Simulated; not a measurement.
# SrTlF3: one candidate of a structure search, part 3 of 4

Aim: relax a trial structure of SrTlF3 and see where it ends.

DFT PBE, scalar-relativistic, plane waves, PAW. The steps go on from the part before.

## Step 4: Relaxation on the finer mesh

The end of the coarse run is made exact in the group found at a tolerance of 0.06 Å and reduced to its primitive cell.

Input file input.yaml:

```yaml
crystal:
  lattice:
    - [4.1174464149, 0.0, 0.0]
    - [-2.0587232074, 3.565813194, 0.0]
    - [0.0, 0.0, 8.3791984677]
  atoms:
    - { symbol: Sr, position: [0.6666666667, 0.3333333333, 0.5] }
    - { symbol: Tl, position: [0.0, 0.0, 0.0] }
    - { symbol: F, position: [0.6666666667, 0.3333333333, 0.0] }
    - { symbol: F, position: [0.0, 0.0, 0.3569603969] }
    - { symbol: F, position: [0.0, 0.0, 0.6430396031] }
basis:
  ecutwfc: 420
kpoints:
  mp_grid: { grid: [12, 12, 4] }
hamiltonian:
  xc: pbe
scf:
  occupations: { method: gaussian, width: 0.02 }
output:
  forces: true
  stress: true
  eigenvalues: true
relax:
  adjacent_minimum: "off"
  f_tol: 0.01
  max_steps: 80
  cell: { stress_tol: 0.05 }
```

Started as:

```sh
dft run input.yaml --threads 1 --pin off --max-ram 2560MiB --backend cpu --events-out ev --progress --plain --runs-dir out
```

What it wrote:

```text
Warning: RAYON_NUM_THREADS=1 ignored (pool sized by the plan → 1); use --threads N
Engine: dft, x86_64-unknown-linux-gnu
Pseudopotentials: kind: paw
Pseudopotential: Sr, paw, valence charge 10, recommended cutoff 420 eV (normal), Sr.paw
Pseudopotential: Tl, paw, valence charge 13, recommended cutoff 420 eV (normal), Tl.paw
Pseudopotential: F, paw, valence charge 7, recommended cutoff 420 eV (normal), F.paw
Functional definition: PBE
  parameter kappa = 0.804
  parameter beta = 0.06672455060314922
  exchange = pbe_x(kappa = kappa, mu = beta*pi^2/3)
  correlation = pbe_c(beta = beta)
Crystal: 5 atoms, lattice volume = 123.024 Å³
Basis set: ecut = 420 eV, 2369 PW (Γ), exchange–correlation on 60×60×120 points (8 copies of the dense FFT grid, shifted against one another)
Bands: 27, of which v1, the nominal top of the filled ones, is band 22 counted from 1 (21 counted from 0)
Symmetry: 12 space group operations
Space group: P-6m2 (ITA 187), of the structure as read, at distance tolerance 5.0e-5 Å
k-points: 57 of 576 (time reversal used)
Non-local potential: Sr, projectors of the file, l = 0: 3, l = 1: 2, l = 2: 2
Non-local potential: Tl, projectors of the file, l = 0: 2, l = 1: 2, l = 2: 2, l = 3: 1
Non-local potential: F, projectors of the file, l = 0: 2, l = 1: 2, l = 2: 1
PAW form: soft (Blöchl's): semilocal exchange-correlation on the pseudo side does not see the compensation charge
PAW one-centre angular grid: Sr, 110 points (default); XC on 64 Gauss nodes
PAW one-centre angular grid: Tl, 590 points (default); XC on 64 Gauss nodes
PAW one-centre angular grid: F, 110 points (default); XC on 64 Gauss nodes
Initial density: superposition of atomic densities (neutral atoms: chi_scale 0, normalization atom), corrected by the library's trained network
Initial wavefunctions: pseudopotential atomic-orbital guess
Functional: x = pbe(κ = 0.804, μ = 0.2195149727645171), c = pbe(β = 0.06672455060314922)
SCF iter   1: F=—  HF=-17418.286223 eV  |F-HF|=—  |Δ(HF+E_count)|=         —  Δρ=2.75e-3  dr2=1.30e-2  ethr=1.77e-3  ⟨swp⟩=8.0  Hψ=8768  notcnv=0
preconditioner: auto → Resta (q_TF=auto, 2.299 Å⁻¹)  ε∞=3.5  [insulator: Δε(μ)=0.871 eV  Ē_g=13.845 eV  σ=0.020 eV  W_gap=1.00  n_scr=24 (ndim 8)  ℏωp=21.7 eV  f_vac=0.249  D(μ)=0.00/eV (n_scr^D=0)  ε∞_Penn≈3.5]
SCF iter   2: F=—  HF=-17418.288933 eV  |F-HF|=—  |Δ(HF+E_count)|=   2.71e-3  Δρ=1.80e-3  dr2=4.50e-3  ethr=2.94e-5  ⟨swp⟩=2.3  Hψ=3038  notcnv=0  defer=57
SCF iter   3: F=—  HF=-17418.289678 eV  |F-HF|=—  |Δ(HF+E_count)|=   7.46e-4  Δρ=1.09e-3  dr2=1.96e-3  ethr=1.02e-5  ⟨swp⟩=2.0  Hψ=2721  notcnv=0  defer=57
SCF iter   4: F=—  HF=-17418.290031 eV  |F-HF|=—  |Δ(HF+E_count)|=   3.53e-4  Δρ=3.18e-4  dr2=2.22e-4  ethr=4.46e-6  ⟨swp⟩=2.1  Hψ=2273  notcnv=0  defer=57
SCF iter   5: F=—  HF=-17418.290117 eV  |F-HF|=—  |Δ(HF+E_count)|=   8.57e-5  Δρ=6.43e-5  dr2=9.55e-6  ethr=5.05e-7  ⟨swp⟩=2.0  Hψ=2241  notcnv=0  defer=57
SCF iter   6: F=—  HF=-17418.289996 eV  |F-HF|=—  |Δ(HF+E_count)|=   1.21e-4  Δρ=6.78e-5  dr2=4.14e-6  ethr=2.17e-8  ⟨swp⟩=2.0  Hψ=2704  notcnv=0  defer=57
SCF iter   7: F=—  HF=-17418.289995 eV  |F-HF|=—  |Δ(HF+E_count)|=   4.43e-7  Δρ=3.20e-5  dr2=9.28e-7  ethr=9.41e-9  ⟨swp⟩=2.0  Hψ=2566  notcnv=0  defer=57
SCF iter   8: F=-17418.289995 eV  HF=-17418.289995 eV  |F-HF|=1.07e-8  |Δ(HF+E_count)|=   1.02e-8  Δρ=8.16e-6  dr2=7.32e-8  ethr=2.27e-10  ⟨swp⟩=8.9  Hψ=7743  notcnv=0
SCF 1 converged in 8 iterations: F = -17418.289995 eV  dr2 = 7.32e-8
relax step   1: F+E_penalty+E_count = -17418.28999518 eV  Δ(F+E_penalty+E_count) = +0.000e0 eV  max|allowed force component| = 3.469e-3 eV/Å  Δτ_max = 0.0000 Å  P = +0.038 GPa  Ω = 123.024 Å³  (8 SCF iters, dr2 threshold 1.00e-7 eV, accepted)
Crystal: 5 atoms, lattice volume = 123.500 Å³
Basis set: ecut = 420 eV, 2393 PW (Γ), exchange–correlation on 60×60×120 points (8 copies of the dense FFT grid, shifted against one another)
Initial density: handed on by an earlier stage of this run
Initial wavefunctions: those handed on with the density
iter 1 solved again at ethr=1.03e-6 eV; its pass at ethr=3.10e-3 eV (dr2=4.53e-4 eV) is discarded
SCF iter   1: F=—  HF=-17418.289689 eV  |F-HF|=—  |Δ(HF+E_count)|=         —  Δρ=7.31e-4  dr2=4.12e-4  ethr=1.03e-6  ⟨swp⟩=3.0  Hψ=8289  notcnv=0
preconditioner: auto → Resta (q_TF=auto, 2.297 Å⁻¹)  ε∞=3.4  [insulator: Δε(μ)=0.854 eV  Ē_g=13.837 eV  σ=0.020 eV  W_gap=1.00  n_scr=24 (ndim 8)  ℏωp=21.7 eV  f_vac=0.255  D(μ)=0.00/eV (n_scr^D=0)  ε∞_Penn≈3.4]
SCF iter   2: F=—  HF=-17418.289570 eV  |F-HF|=—  |Δ(HF+E_count)|=   1.19e-4  Δρ=3.34e-4  dr2=6.68e-5  ethr=9.36e-7  ⟨swp⟩=2.0  Hψ=2099  notcnv=0
SCF iter   3: F=—  HF=-17418.289424 eV  |F-HF|=—  |Δ(HF+E_count)|=   1.46e-4  Δρ=1.25e-4  dr2=1.59e-5  ethr=1.52e-7  ⟨swp⟩=2.0  Hψ=2735  notcnv=0
SCF iter   4: F=—  HF=-17418.289424 eV  |F-HF|=—  |Δ(HF+E_count)|=   3.57e-7  Δρ=3.51e-5  dr2=1.46e-6  ethr=3.60e-8  ⟨swp⟩=2.0  Hψ=2145  notcnv=0
SCF iter   5: F=—  HF=-17418.289425 eV  |F-HF|=—  |Δ(HF+E_count)|=   8.68e-7  Δρ=3.66e-5  dr2=1.09e-6  ethr=3.31e-9  ⟨swp⟩=2.0  Hψ=2622  notcnv=0
SCF iter   6: F=-17418.289425 eV  HF=-17418.289425 eV  |F-HF|=4.90e-8  |Δ(HF+E_count)|=   1.36e-7  Δρ=5.77e-6  dr2=4.84e-8  ethr=1.42e-10  ⟨swp⟩=4.0  Hψ=7099  notcnv=0
SCF 2 converged in 6 iterations: F = -17418.289425 eV  dr2 = 4.84e-8
relax step   2: F+E_penalty+E_count = -17418.28942468 eV  Δ(F+E_penalty+E_count) = +5.705e-4 eV  max|allowed force component| = 6.960e-3 eV/Å  Δτ_max = 0.0052 Å  P = -0.005 GPa  Ω = 123.500 Å³  energy of the carried Pulay correction = -9.475e-4 eV  (6 SCF iters, dr2 threshold 6.24e-8 eV, accepted)
Crystal: 5 atoms, lattice volume = 123.623 Å³
iter 1 solved again at ethr=2.28e-7 eV; its pass at ethr=3.10e-3 eV (dr2=1.00e-4 eV) is discarded
SCF iter   1: F=—  HF=-17418.289262 eV  |F-HF|=—  |Δ(HF+E_count)|=         —  Δρ=2.33e-4  dr2=4.54e-5  ethr=2.28e-7  ⟨swp⟩=3.0  Hψ=9052  notcnv=0
preconditioner: auto → Resta (q_TF=auto, 2.297 Å⁻¹)  ε∞=3.4  [insulator: Δε(μ)=0.834 eV  Ē_g=13.834 eV  σ=0.020 eV  W_gap=1.00  n_scr=24 (ndim 8)  ℏωp=21.6 eV  f_vac=0.254  D(μ)=0.00/eV (n_scr^D=0)  ε∞_Penn≈3.4]
SCF iter   2: F=—  HF=-17418.289123 eV  |F-HF|=—  |Δ(HF+E_count)|=   1.39e-4  Δρ=1.19e-4  dr2=1.32e-5  ethr=1.03e-7  ⟨swp⟩=2.0  Hψ=2157  notcnv=0
SCF iter   3: F=—  HF=-17418.289129 eV  |F-HF|=—  |Δ(HF+E_count)|=   5.59e-6  Δρ=6.14e-5  dr2=3.96e-6  ethr=3.00e-8  ⟨swp⟩=2.0  Hψ=2611  notcnv=0
SCF iter   4: F=—  HF=-17418.289127 eV  |F-HF|=—  |Δ(HF+E_count)|=   2.04e-6  Δρ=1.10e-5  dr2=1.96e-7  ethr=9.00e-9  ⟨swp⟩=2.0  Hψ=2622  notcnv=0
SCF iter   5: F=—  HF=-17418.289127 eV  |F-HF|=—  |Δ(HF+E_count)|=   1.44e-7  Δρ=1.13e-5  dr2=1.09e-7  ethr=4.44e-10  ⟨swp⟩=2.0  Hψ=2307  notcnv=0
SCF iter   6: F=-17418.289127 eV  HF=-17418.289127 eV  |F-HF|=1.64e-9  |Δ(HF+E_count)|=   1.30e-8  Δρ=2.12e-6  dr2=6.14e-9  ethr=2.93e-11  ⟨swp⟩=4.1  Hψ=7038  notcnv=0
SCF 3 converged in 6 iterations: F = -17418.289127 eV  dr2 = 6.14e-9
relax step   3: F+E_penalty+E_count = -17418.28912689 eV  Δ(F+E_penalty+E_count) = +2.978e-4 eV  max|allowed force component| = 2.468e-2 eV/Å  Δτ_max = 0.0002 Å  P = +0.017 GPa  Ω = 123.623 Å³  energy of the carried Pulay correction = -1.238e-3 eV  (6 SCF iters, dr2 threshold 1.29e-8 eV, rejected (line search))
Crystal: 5 atoms, lattice volume = 123.586 Å³
iter 1 solved again at ethr=7.33e-8 eV; its pass at ethr=3.10e-3 eV (dr2=3.22e-5 eV) is discarded
SCF iter   1: F=—  HF=-17418.289449 eV  |F-HF|=—  |Δ(HF+E_count)|=         —  Δρ=1.37e-4  dr2=1.92e-5  ethr=7.33e-8  ⟨swp⟩=3.0  Hψ=9048  notcnv=0
preconditioner: auto → Resta (q_TF=auto, 2.297 Å⁻¹)  ε∞=3.4  [insulator: Δε(μ)=0.853 eV  Ē_g=13.835 eV  σ=0.020 eV  W_gap=1.00  n_scr=24 (ndim 8)  ℏωp=21.6 eV  f_vac=0.254  D(μ)=0.00/eV (n_scr^D=0)  ε∞_Penn≈3.4]
SCF iter   2: F=—  HF=-17418.289312 eV  |F-HF|=—  |Δ(HF+E_count)|=   1.36e-4  Δρ=6.81e-5  dr2=5.38e-6  ethr=4.37e-8  ⟨swp⟩=2.0  Hψ=2098  notcnv=0
SCF iter   3: F=—  HF=-17418.289307 eV  |F-HF|=—  |Δ(HF+E_count)|=   5.16e-6  Δρ=4.97e-5  dr2=1.91e-6  ethr=1.22e-8  ⟨swp⟩=2.0  Hψ=2622  notcnv=0
SCF iter   4: F=—  HF=-17418.289305 eV  |F-HF|=—  |Δ(HF+E_count)|=   2.15e-6  Δρ=6.70e-6  dr2=6.43e-8  ethr=4.33e-9  ⟨swp⟩=2.0  Hψ=2620  notcnv=0
SCF iter   5: F=—  HF=-17418.289305 eV  |F-HF|=—  |Δ(HF+E_count)|=   3.42e-8  Δρ=2.15e-6  dr2=7.16e-9  ethr=1.46e-10  ⟨swp⟩=2.0  Hψ=2107  notcnv=0
SCF iter   6: F=—  HF=-17418.289305 eV  |F-HF|=—  |Δ(HF+E_count)|=   3.52e-9  Δρ=2.46e-6  dr2=5.10e-9  ethr=1.63e-11  ⟨swp⟩=2.0  Hψ=2736  notcnv=0
SCF iter   7: F=—  HF=-17418.289305 eV  |F-HF|=—  |Δ(HF+E_count)|=  8.59e-10  Δρ=4.37e-7  dr2=2.79e-10  ethr=1.16e-11  ⟨swp⟩=2.0  Hψ=2685  notcnv=0
SCF iter   8: F=-17418.289305 eV  HF=-17418.289305 eV  |F-HF|=1.46e-11  |Δ(HF+E_count)|=  2.33e-10  Δρ=8.89e-8  dr2=1.35e-11  ethr=1.00e-12  ⟨swp⟩=5.0  Hψ=5991  notcnv=0
SCF 4 converged in 8 iterations: F = -17418.289305 eV  dr2 = 1.35e-11
relax step   4: F+E_penalty+E_count = -17418.28930511 eV  Δ(F+E_penalty+E_count) = +1.196e-4 eV  max|allowed force component| = 1.863e-4 eV/Å  Δτ_max = 0.0009 Å  P = +0.004 GPa  Ω = 123.586 Å³  energy of the carried Pulay correction = -1.136e-3 eV  (8 SCF iters, accepted)
Initial wavefunctions: pseudopotential atomic-orbital guess (no wavefunctions were taken with the density)
iter 1 solved again at ethr=1.87e-6 eV; its pass at ethr=3.10e-3 eV (dr2=8.21e-4 eV) is discarded
SCF iter   1: F=—  HF=-17418.290683 eV  |F-HF|=—  |Δ(HF+E_count)|=         —  Δρ=5.16e-5  dr2=4.80e-7  ethr=1.87e-6  ⟨swp⟩=3.0  Hψ=12763  notcnv=0
eigensolver tolerance schedule: the retry pair's looser diagonalisation over-reported the residual by 1710.06 of it (diagonalisation noise at an unbounded share of the residual, at the tolerance the schedule requests for it); recorded, not acted on — ethr = c·dr2/N_el stays at c = 1.0e-1
preconditioner: auto → Resta (q_TF=auto, 2.297 Å⁻¹)  ε∞=3.4  [insulator: Δε(μ)=0.850 eV  Ē_g=13.834 eV  σ=0.020 eV  W_gap=1.00  n_scr=24 (ndim 8)  ℏωp=21.6 eV  f_vac=0.254  D(μ)=0.00/eV (n_scr^D=0)  ε∞_Penn≈3.4]
SCF iter   2: F=—  HF=-17418.290552 eV  |F-HF|=—  |Δ(HF+E_count)|=   1.31e-4  Δρ=2.34e-5  dr2=1.79e-7  ethr=1.09e-9  ⟨swp⟩=3.3  Hψ=3803  notcnv=0
SCF iter   3: F=—  HF=-17418.290552 eV  |F-HF|=—  |Δ(HF+E_count)|=   6.42e-7  Δρ=1.16e-5  dr2=2.13e-8  ethr=4.07e-10  ⟨swp⟩=2.0  Hψ=2059  notcnv=0
SCF iter   4: F=—  HF=-17418.290553 eV  |F-HF|=—  |Δ(HF+E_count)|=   1.83e-7  Δρ=7.29e-7  dr2=2.48e-10  ethr=4.84e-11  ⟨swp⟩=2.0  Hψ=2736  notcnv=0
SCF iter   5: F=-17418.290553 eV  HF=-17418.290553 eV  |F-HF|=3.27e-11  |Δ(HF+E_count)|=  2.00e-10  Δρ=2.55e-7  dr2=4.00e-11  ethr=1.00e-12  ⟨swp⟩=5.6  Hψ=6565  notcnv=0
SCF 5 converged in 5 iterations: F = -17418.290553 eV  dr2 = 4.00e-11
relax step   5: F+E_penalty+E_count = -17418.29055266 eV  Δ(F+E_penalty+E_count) = -1.248e-3 eV  max|allowed force component| = 3.586e-4 eV/Å  Δτ_max = 0.0000 Å  P = +0.023 GPa  Ω = 123.586 Å³  stress off target by 6.59e-2 GPa  SCF on the basis re-selected at this cell (its energy is not comparable with the rows above)  (5 SCF iters)
basis re-selected at this cell: Δ(F+E_penalty+E_count) = -1.248e-3 eV, ΔP = +0.020 GPa vs the last step (what re-selecting the basis moved, of the pressure what is left beyond the Pulay correction that the steps carried, after the strain that the cell walked since its last selection, with what the two solves' SCF thresholds leave and, on support functions, any second-order correction that the steps lacked; it is no measure of the basis error at this ecutwfc). This SCF's stress stands 6.59e-2 GPa from its target on what of the cell is left free (relax.cell.stress_tol is 5.00e-2 GPa) and its largest allowed force component is 3.59e-4 eV/Å (relax.f_tol is 1.00e-2 eV/Å): not within both, so this SCF does not close the relaxation
Crystal: 5 atoms, lattice volume = 123.896 Å³
Basis set: ecut = 420 eV, 2417 PW (Γ), exchange–correlation on 60×60×120 points (8 copies of the dense FFT grid, shifted against one another)
iter 1 solved again at ethr=3.55e-7 eV; its pass at ethr=3.10e-3 eV (dr2=1.56e-4 eV) is discarded
SCF iter   1: F=—  HF=-17418.290192 eV  |F-HF|=—  |Δ(HF+E_count)|=         —  Δρ=4.02e-4  dr2=1.37e-4  ethr=3.55e-7  ⟨swp⟩=3.0  Hψ=8554  notcnv=0
preconditioner: auto → Resta (q_TF=auto, 2.296 Å⁻¹)  ε∞=3.4  [insulator: Δε(μ)=0.853 eV  Ē_g=13.833 eV  σ=0.020 eV  W_gap=1.00  n_scr=24 (ndim 8)  ℏωp=21.6 eV  f_vac=0.255  D(μ)=0.00/eV (n_scr^D=0)  ε∞_Penn≈3.4]
SCF iter   2: F=—  HF=-17418.290153 eV  |F-HF|=—  |Δ(HF+E_count)|=   3.90e-5  Δρ=1.90e-4  dr2=2.24e-5  ethr=3.11e-7  ⟨swp⟩=2.0  Hψ=2098  notcnv=0
SCF iter   3: F=—  HF=-17418.290015 eV  |F-HF|=—  |Δ(HF+E_count)|=   1.38e-4  Δρ=7.08e-5  dr2=5.76e-6  ethr=5.09e-8  ⟨swp⟩=2.0  Hψ=2736  notcnv=0
SCF iter   4: F=—  HF=-17418.290010 eV  |F-HF|=—  |Δ(HF+E_count)|=   5.23e-6  Δρ=2.00e-5  dr2=5.47e-7  ethr=1.31e-8  ⟨swp⟩=2.2  Hψ=2245  notcnv=0
SCF iter   5: F=—  HF=-17418.290010 eV  |F-HF|=—  |Δ(HF+E_count)|=   3.35e-7  Δρ=2.18e-5  dr2=3.91e-7  ethr=1.24e-9  ⟨swp⟩=2.0  Hψ=2622  notcnv=0
SCF iter   6: F=—  HF=-17418.290010 eV  |F-HF|=—  |Δ(HF+E_count)|=   4.65e-8  Δρ=3.46e-6  dr2=1.92e-8  ethr=8.90e-10  ⟨swp⟩=2.0  Hψ=2622  notcnv=0
SCF iter   7: F=-17418.290010 eV  HF=-17418.290010 eV  |F-HF|=3.78e-10  |Δ(HF+E_count)|=   2.28e-8  Δρ=1.13e-6  dr2=1.35e-9  ethr=2.47e-11  ⟨swp⟩=6.0  Hψ=6827  notcnv=0
SCF 6 converged in 7 iterations: F = -17418.290010 eV  dr2 = 1.35e-9
relax step   6: F+E_penalty+E_count = -17418.29001010 eV  Δ(F+E_penalty+E_count) = +5.426e-4 eV  max|allowed force component| = 1.356e-3 eV/Å  Δτ_max = 0.0026 Å  P = -0.004 GPa  Ω = 123.896 Å³  energy of the carried Pulay correction = -6.158e-4 eV  (7 SCF iters, dr2 threshold 1.08e-8 eV, accepted)
iter 1 solved again at ethr=1.66e-6 eV; its pass at ethr=3.10e-3 eV (dr2=7.31e-4 eV) is discarded
SCF iter   1: F=—  HF=-17418.290717 eV  |F-HF|=—  |Δ(HF+E_count)|=         —  Δρ=2.85e-5  dr2=1.40e-7  ethr=1.66e-6  ⟨swp⟩=3.0  Hψ=12870  notcnv=0
eigensolver tolerance schedule: the retry pair's looser diagonalisation over-reported the residual by 5210.20 of it (diagonalisation noise at an unbounded share of the residual, at the tolerance the schedule requests for it); recorded, not acted on — ethr = c·dr2/N_el stays at c = 1.0e-1
preconditioner: auto → Resta (q_TF=auto, 2.296 Å⁻¹)  ε∞=3.4  [insulator: Δε(μ)=0.853 eV  Ē_g=13.831 eV  σ=0.020 eV  W_gap=1.00  n_scr=24 (ndim 8)  ℏωp=21.6 eV  f_vac=0.255  D(μ)=0.00/eV (n_scr^D=0)  ε∞_Penn≈3.4]
SCF iter   2: F=—  HF=-17418.290594 eV  |F-HF|=—  |Δ(HF+E_count)|=   1.22e-4  Δρ=1.32e-5  dr2=6.03e-8  ethr=3.19e-10  ⟨swp⟩=4.0  Hψ=4253  notcnv=0
SCF iter   3: F=—  HF=-17418.290598 eV  |F-HF|=—  |Δ(HF+E_count)|=   3.33e-6  Δρ=7.02e-6  dr2=6.41e-9  ethr=1.37e-10  ⟨swp⟩=2.0  Hψ=2179  notcnv=0
SCF iter   4: F=—  HF=-17418.290599 eV  |F-HF|=—  |Δ(HF+E_count)|=   1.32e-6  Δρ=2.40e-6  dr2=7.74e-10  ethr=1.46e-11  ⟨swp⟩=2.0  Hψ=2202  notcnv=0
SCF iter   5: F=—  HF=-17418.290599 eV  |F-HF|=—  |Δ(HF+E_count)|=   1.56e-7  Δρ=5.78e-7  dr2=1.07e-10  ethr=1.76e-12  ⟨swp⟩=2.0  Hψ=2282  notcnv=0
SCF iter   6: F=-17418.290599 eV  HF=-17418.290599 eV  |F-HF|=1.09e-11  |Δ(HF+E_count)|=   3.99e-9  Δρ=2.21e-7  dr2=3.83e-11  ethr=1.00e-12  ⟨swp⟩=5.1  Hψ=5783  notcnv=0
SCF 7 converged in 6 iterations: F = -17418.290599 eV  dr2 = 3.83e-11
relax step   7: F+E_penalty+E_count = -17418.29059917 eV  Δ(F+E_penalty+E_count) = -5.891e-4 eV  max|allowed force component| = 1.261e-3 eV/Å  Δτ_max = 0.0000 Å  P = +0.001 GPa  Ω = 123.896 Å³  stress off target by 1.43e-2 GPa  SCF on the basis re-selected at this cell (its energy is not comparable with the rows above)  (6 SCF iters)
basis re-selected at this cell: Δ(F+E_penalty+E_count) = -5.891e-4 eV, ΔP = +0.005 GPa vs the last step (what re-selecting the basis moved, of the pressure what is left beyond the Pulay correction that the steps carried, after the strain that the cell walked since its last selection, with what the two solves' SCF thresholds leave and, on support functions, any second-order correction that the steps lacked; it is no measure of the basis error at this ecutwfc). This SCF's stress stands 1.43e-2 GPa from its target on what of the cell is left free (relax.cell.stress_tol is 5.00e-2 GPa) and its largest allowed force component is 1.26e-3 eV/Å (relax.f_tol is 1.00e-2 eV/Å): within both
SCF converged after 6 iterations
Free energy (F): -17418.290599 eV
Harris-Foulkes:  -17418.290599 eV  (|F-HF|=1.09e-11)
Internal energy: -17418.290599 eV  (E = F + TS)
E sigma→0 (E₀):  -17418.290599 eV
Fermi energy:    4.961498 eV
--- Per-component energies (eV) ---
  E_band       = -302.426770
  E_kinetic    = 1195.166006
  E_local      = -4114.895024  (includes V_loc(G=0)·N_el)
  E_nonlocal   = 739.696353
  E_hartree    = 1498.822617
  E_xc         = -644.805006
  E_vxc        = -612.124374  (∫ρ·V_xc dr)
  E_paw        = -13457.874569  (= ΣΔE_a)
  E_vpaw       = -507.921025  (= ΣTr[D̂ρ^β])
  E_aug_tail   = 0.006174  (compensation charges beyond the density's cutoff)
  E_ewald      = -2634.407151
  E_smearing   = -0.000000  (= −TS)
  E_closure    = -0.000000  (closes the sum)
  Σ components = -17418.290599   (vs F -17418.290599, Δ=0.00e0)
--- Forces (eV/Å), atoms counted from 1 ---
  atom   1  Sr     0.00000000     0.00000000    -0.00000000
  atom   2  Tl     0.00000000     0.00000000    -0.00000000
  atom   3  F      0.00000000    -0.00000000     0.00000000
  atom   4  F     -0.00000000    -0.00000000     0.00126119
  atom   5  F     -0.00000000    -0.00000000    -0.00126119
  max |Σ_I F_I| component: 1.69e-16 eV/Å
--- Stress (GPa, compression-positive) ---
       -0.006099      -0.000000      -0.000000
       -0.000000      -0.006099       0.000000
       -0.000000       0.000000       0.014334
  P = ⅓ Tr σ = 0.0007 GPa (0.007 kbar)
--- Band table (eV; the first three rows and the last of 57) ---
  k-point 0: bands = ["-31.9019", "-18.8196", "-18.5081", "-17.6103", "-13.7658", "-13.7658", "-13.7199", "-5.3567", "-5.3567", "-5.1140", "-5.1133", "-5.1133", "-1.1683", "-0.6212", "-0.6212", "-0.1693", "-0.1693", "0.4816", "0.9675", "1.1580", "1.2501", "1.2501", "5.7574", "7.4252", "8.2077", "9.0014", "9.0014"]
  k-point 1: bands = ["-31.9019", "-18.8192", "-18.5086", "-17.6103", "-13.7658", "-13.7658", "-13.7199", "-5.3567", "-5.3567", "-5.1133", "-5.1133", "-5.1105", "-1.1410", "-0.6191", "-0.6191", "-0.1717", "-0.1717", "0.2725", "0.9145", "1.2506", "1.2506", "1.4343", "5.5555", "7.6890", "8.4382", "9.0017", "9.0017"]
  k-point 2: bands = ["-31.9019", "-18.8188", "-18.5091", "-17.6102", "-13.7658", "-13.7658", "-13.7199", "-5.3567", "-5.3567", "-5.1133", "-5.1133", "-5.1070", "-1.1107", "-0.6168", "-0.6168", "-0.1744", "-0.1744", "0.1117", "0.9025", "1.2509", "1.2509", "1.6204", "5.3877", "7.8294", "9.0021", "9.0021", "9.1612"]
  k-point 56: bands = ["-31.8784", "-18.9482", "-18.4410", "-17.5573", "-13.9291", "-13.8311", "-13.6798", "-5.2412", "-5.1978", "-5.1549", "-5.0886", "-4.8478", "-1.2729", "-0.8561", "-0.7325", "-0.5207", "-0.4546", "-0.0766", "0.1732", "0.9834", "1.2413", "4.5350", "6.7348", "8.4550", "8.5452", "8.9087", "8.9562"]
--- Relaxed structure (5 steps of the walk, 4 accepted, 2 SCFs on fresh bases) ---
  F+E_penalty+E_count = -17418.29059917 eV   max|allowed force component| = 1.261e-3 eV/Å   (the final SCF, on the basis selected at the relaxed cell)
  cell:  # Å, volume = 123.8956 Å³
    - [4.114021793198909, -2.8843549663846027e-11, 6.043790264689866e-19]
    - [-2.0570108965744756, 3.5628473846474877, -3.0218951323082276e-19]
    - [1.2299399438910213e-18, 2.1631602652040266e-33, 8.452637619908163]
  atoms:
    - { symbol: Sr, position: [0.6666666666666665, 0.3333333333333333, 0.5] }
    - { symbol: Tl, position: [-2.960594732290668e-17, -5.473110630313918e-34, 3.8817633094557073e-20] }
    - { symbol: F, position: [0.6666666666666665, 0.3333333333333333, 3.8817633094557404e-20] }
    - { symbol: F, position: [-2.956708036105244e-17, 3.1451992222952378e-31, 0.35799255706372374] }
    - { symbol: F, position: [-2.964481428476094e-17, -3.1352612056222764e-31, 0.6420074429362762] }
```

Wall time 71 s (1 thread of Intel Xeon 6975P-C (Granite Rapids), shared host); peak memory 0.52 GiB.

The steps of the relaxation:

| step | energy from step 1 (eV/cell) | largest force component (eV/Å) | pressure (GPa) | volume (Å³) |
| --- | --- | --- | --- | --- |
| 1 | 0.0000 | 0.0035 | 0.04 | 123.02 |
| 2 | 0.0006 | 0.0070 | 0.00 | 123.50 |
| 3 | 0.0009 | 0.0247 | 0.02 | 123.62 |
| 4 | 0.0007 | 0.0002 | 0.00 | 123.59 |
| 5 | -0.0006 | 0.0004 | 0.02 | 123.59 |
| 6 | 0.0000 | 0.0014 | 0.00 | 123.90 |
| 7 | -0.0006 | 0.0013 | 0.00 | 123.90 |

Step 1 is the start. Steps 5, 7 each repeat the geometry before them on a plane-wave basis chosen anew, so the energy can jump there without any move. Step 3 was tried and not accepted.

|  | before | after | change |
| --- | --- | --- | --- |
| a (Å) | 4.117 | 4.114 | -0.1 % |
| b (Å) | 4.117 | 4.114 | -0.1 % |
| c (Å) | 8.379 | 8.453 | +0.9 % |
| volume (Å³/atom) | 24.60 | 24.78 | +0.7 % |
| shortest distance (Å) | 2.377 | 2.375 | -0.1 % |
| space group (0.01 Å) | P-6m2 | P-6m2 | same |

Forces and stress were held to the start's 12 operations: a distortion of lower symmetry was not tested.

(Part 3 of 4 ends here.)
